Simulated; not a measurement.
# AlB₂H₄Cl: geometry optimisation

The task: find the minimum of AlB₂H₄Cl nearest to the start.

The runs use an electronic-structure code; RKS PBE0-D4/def2-SVPD.

## 1. Starting geometry

8 atoms, charge 0, spin multiplicity 1.

Atoms are counted from 1 here; the program's logs count them from 0.

Bond lengths: B1–B2 1.614 Å, B1–Al3 2.062 Å, B1–H5 1.283 Å, B1–H6 1.210 Å, B2–Al3 2.256 Å, B2–Cl4 2.024 Å, B2–H7 1.206 Å, Al3–Cl4 2.320 Å, Al3–H5 1.913 Å, Al3–H8 1.587 Å. Angles: B2–B1–Al3 74.6°, B2–B1–H5 115.5°, B2–B1–H6 129.9°, Al3–B1–H5 65.0°, Al3–B1–H6 128.2°, H5–B1–H6 114.6°, B1–B2–Al3 61.8°, B1–B2–Cl4 112.5°, B1–B2–H7 139.5°, Al3–B2–Cl4 65.4°, Al3–B2–H7 133.8°, Cl4–B2–H7 107.3°, B1–Al3–B2 43.6°, B1–Al3–Cl4 87.4°, B1–Al3–H5 37.4°, B1–Al3–H8 154.9°, B2–Al3–Cl4 52.5°, B2–Al3–H5 71.7° and more.

Coordinates:

```xyz
8

B     0.0470    1.0777   -0.3155
B    -0.7464    0.3309    0.8757
Al    0.7445   -0.8627   -0.3251
Cl   -1.3786   -1.5171    0.3440
H     0.0077    0.4928   -1.4563
H     0.6885    2.1030   -0.2962
H    -0.9580    0.4562    2.0562
H     1.5952   -2.0808   -0.8828
```

## 2. Relaxation

input.yaml

```yaml
crystal:
  periodic: [false, false, false]
  atoms:
    - { symbol: B, position_ang: [0.046999, 1.07774, -0.315548] }
    - { symbol: B, position_ang: [-0.74639, 0.330895, 0.875728] }
    - { symbol: Al, position_ang: [0.744513, -0.862749, -0.325105] }
    - { symbol: Cl, position_ang: [-1.378593, -1.51708, 0.344005] }
    - { symbol: H, position_ang: [0.007729, 0.492816, -1.45625] }
    - { symbol: H, position_ang: [0.688526, 2.103006, -0.29622] }
    - { symbol: H, position_ang: [-0.957962, 0.456216, 2.056207] }
    - { symbol: H, position_ang: [1.595179, -2.080844, -0.882816] }
basis:
  gaussian: { orbitals: def2-SVPD }
hamiltonian:
  xc: pbe0
  dispersion: d4
output:
  forces: true
relax:
  f_tol: 0.003
  max_steps: 120
```

Command:

```bash
$ dft run input.yaml --threads 1 --pin off --max-ram 2560MiB --backend cpu --events-out ev --progress --plain --runs-dir out
```

Standard output:

```text
Warning: RAYON_NUM_THREADS=1 ignored (pool sized by the plan → 1); use --threads N
The last accepted step is kept in <dir> (removed where the run ends without a failure and the disk answers)
Engine: dft, aarch64-unknown-linux-gnu
Functional definition: PBE0
  parameter a = 0.25
  parameter kappa = 0.804
  parameter beta = 0.06672455060314922
  exchange = (1 - a)*pbe_x(kappa = kappa, mu = beta*pi^2/3) + a*exact_x
  correlation = pbe_c(beta = beta)
1105 factors; their error is unknown
mean field evaluation 1: about -20516.7377 eV, gradient 3.5e1 eV
mean field evaluation 2: about -20511.7962 eV, gradient 4.8e1 eV
mean field evaluation 4: about -20521.1628 eV, gradient 2.9e0 eV
mean field evaluation 8: about -20521.1933 eV, gradient 2.6e-2 eV
mean field evaluation 16: about -20521.3261 eV, gradient 3.7e-5 eV
mean field -20521.32609458 eV, -754.1448241215 hartree, gradient 3.7e-5 eV, S^2 0.000000; 0 other end points of the search recorded, 0 dependent functions left out
the calculation of the forces begins
reference -20521.32613642 eV, -754.1448256589 hartree; 22, 22 occupied and 101, 101 virtual orbitals, 1105 factors
relax step   1: F+E_penalty+E_count = -20521.47833021 eV  Δ(F+E_penalty+E_count) = +0.000e0 eV  max|allowed force component| = 1.881e-1 eV/Å  Δτ_max = 0.0000 Å  (27 SCF iters, accepted)
these checks for a lower state are left out or cut short: starts, cluster_reference, orbital_swaps, neighbouring_geometries, increment
1105 factors; their error is unknown
mean field -20521.33258488 eV, -754.1450626354 hartree, gradient 1.1e-5 eV, S^2 0.000000; 0 other end points of the search recorded, 0 dependent functions left out
the calculation of the forces begins
reference -20521.33262663 eV, -754.1450641698 hartree; 22, 22 occupied and 101, 101 virtual orbitals, 1105 factors
relax step   2: F+E_penalty+E_count = -20521.48501264 eV  Δ(F+E_penalty+E_count) = -6.682e-3 eV  max|allowed force component| = 1.047e-1 eV/Å  Δτ_max = 0.0156 Å  (30 SCF iters, accepted)
these checks for a lower state are left out or cut short: starts, cluster_reference, orbital_swaps, neighbouring_geometries, increment
1105 factors; their error is unknown
mean field -20521.33390581 eV, -754.1451111788 hartree, gradient 1.1e-5 eV, S^2 0.000000; 0 other end points of the search recorded, 0 dependent functions left out
the calculation of the forces begins
reference -20521.33394753 eV, -754.1451127121 hartree; 22, 22 occupied and 101, 101 virtual orbitals, 1105 factors
relax step   3: F+E_penalty+E_count = -20521.48640092 eV  Δ(F+E_penalty+E_count) = -1.388e-3 eV  max|allowed force component| = 2.399e-2 eV/Å  Δτ_max = 0.0081 Å  (31 SCF iters, accepted)
these checks for a lower state are left out or cut short: starts, cluster_reference, orbital_swaps, neighbouring_geometries, increment
1105 factors; their error is unknown
mean field evaluation 32: about -20521.2013 eV, gradient 3.1e-1 eV
mean field -20521.33398074 eV, -754.1451139324 hartree, gradient 1.1e-5 eV, S^2 0.000000; 0 other end points of the search recorded, 0 dependent functions left out
the calculation of the forces begins
reference -20521.33402245 eV, -754.1451154653 hartree; 22, 22 occupied and 101, 101 virtual orbitals, 1105 factors
relax step   4: F+E_penalty+E_count = -20521.48648384 eV  Δ(F+E_penalty+E_count) = -8.292e-5 eV  max|allowed force component| = 1.515e-2 eV/Å  Δτ_max = 0.0028 Å  (32 SCF iters, accepted)
these checks for a lower state are left out or cut short: starts, cluster_reference, orbital_swaps, neighbouring_geometries, increment
1105 factors; their error is unknown
mean field -20521.33399202 eV, -754.1451143469 hartree, gradient 1.8e-5 eV, S^2 0.000000; 0 other end points of the search recorded, 0 dependent functions left out
the calculation of the forces begins
reference -20521.33403372 eV, -754.1451158794 hartree; 22, 22 occupied and 101, 101 virtual orbitals, 1105 factors
relax step   5: F+E_penalty+E_count = -20521.48649995 eV  Δ(F+E_penalty+E_count) = -1.611e-5 eV  max|allowed force component| = 4.094e-3 eV/Å  Δτ_max = 0.0010 Å  (22 SCF iters, accepted)
these checks for a lower state are left out or cut short: starts, cluster_reference, orbital_swaps, neighbouring_geometries, increment
1105 factors; their error is unknown
mean field -20521.33399332 eV, -754.1451143946 hartree, gradient 4.1e-5 eV, S^2 0.000000; 0 other end points of the search recorded, 0 dependent functions left out
the calculation of the forces begins
reference -20521.33403502 eV, -754.1451159272 hartree; 22, 22 occupied and 101, 101 virtual orbitals, 1105 factors
relax step   6: F+E_penalty+E_count = -20521.48650346 eV  Δ(F+E_penalty+E_count) = -3.514e-6 eV  max|allowed force component| = 2.735e-3 eV/Å  Δτ_max = 0.0005 Å  (20 SCF iters, accepted)
1105 factors; their error is unknown
mean field evaluation 64: about -20521.3340 eV, gradient 4.7e-4 eV
mean field -20521.33399332 eV, -754.1451143946 hartree, gradient 4.1e-5 eV, S^2 0.000000; 1 other end points of the search recorded, 0 dependent functions left out
the calculation of the forces begins
reference -20521.33403502 eV, -754.1451159272 hartree; 22, 22 occupied and 101, 101 virtual orbitals, 1105 factors
Total energy: -20521.48654516 eV, -754.1507205715 hartree
Atom 0 at     0.050277     1.069836    -0.307497 Å, force     0.000707     0.000214    -0.001311 eV/Å
Atom 1 at    -0.744215     0.329104     0.875136 Å, force    -0.001327    -0.002735     0.000692 eV/Å
Atom 2 at     0.731278    -0.862538    -0.330455 Å, force     0.002686    -0.000198    -0.000621 eV/Å
Atom 3 at    -1.372662    -1.501359     0.338230 Å, force    -0.000644     0.001456     0.000440 eV/Å
Atom 4 at     0.007079     0.476192    -1.440591 Å, force    -0.000508     0.000549     0.000822 eV/Å
Atom 5 at     0.688311     2.087920    -0.299848 Å, force    -0.000262    -0.000459     0.000017 eV/Å
Atom 6 at    -0.956050     0.457782     2.047306 Å, force     0.000177     0.000584    -0.000432 eV/Å
Atom 7 at     1.595983    -2.056938    -0.882281 Å, force    -0.000830     0.000588     0.000392 eV/Å
Dipole moment:     0.239696    -0.359200    -0.102811 e Å
```

Run time: 37 s. Hardware: 1 thread of Arm Neoverse V1, shared host; peak memory 0.26 GiB.

Relaxation path:

| step | energy from step 1 (eV) | largest force component (eV/Å) |
| --- | --- | --- |
| 1 | 0.0000 | 0.1881 |
| 2 | -0.0067 | 0.1047 |
| 3 | -0.0081 | 0.0240 |
| 4 | -0.0082 | 0.0152 |
| 5 | -0.0082 | 0.0041 |
| 6 | -0.0082 | 0.0027 |

Bond lengths before and after, largest changes first:

| bond | before (Å) | after (Å) | change (Å) |
| --- | --- | --- | --- |
| Al3–H5 | 1.913 | 1.884 | -0.029 |
| Al3–Cl4 | 2.320 | 2.298 | -0.022 |
| B2–Cl4 | 2.024 | 2.008 | -0.016 |
| B1–Al3 | 2.062 | 2.049 | -0.013 |
| Al3–H8 | 1.587 | 1.574 | -0.013 |
| B2–Al3 | 2.256 | 2.247 | -0.009 |
| B1–B2 | 1.614 | 1.606 | -0.009 |
| B1–H6 | 1.210 | 1.202 | -0.008 |

## 3. Results

| quantity | value |
| --- | --- |
| energy gained | 0.0082 eV |
| root mean square move | 0.016 Å |
| dipole moment | 2.13 D |

**Reading.** Bond lengths: B1–B2 1.606 Å, B1–Al3 2.049 Å, B1–H5 1.280 Å, B1–H6 1.202 Å, B2–Al3 2.247 Å, B2–Cl4 2.008 Å, B2–H7 1.198 Å, Al3–Cl4 2.298 Å, Al3–H5 1.884 Å, Al3–H8 1.574 Å. Angles: B2–B1–Al3 74.8°, B2–B1–H5 114.9°, B2–B1–H6 130.5°, Al3–B1–H5 64.1°, Al3–B1–H6 128.5°, H5–B1–H6 114.6°, B1–B2–Al3 61.6°, B1–B2–Cl4 112.2°, B1–B2–H7 139.3°, Al3–B2–Cl4 65.1°, Al3–B2–H7 134.3°, Cl4–B2–H7 107.7°, B1–Al3–B2 43.6°, B1–Al3–Cl4 87.4°, B1–Al3–H5 37.7°, B1–Al3–H8 154.4°, B2–Al3–Cl4 52.4°, B2–Al3–H5 71.8° and more. No frequencies were computed here.
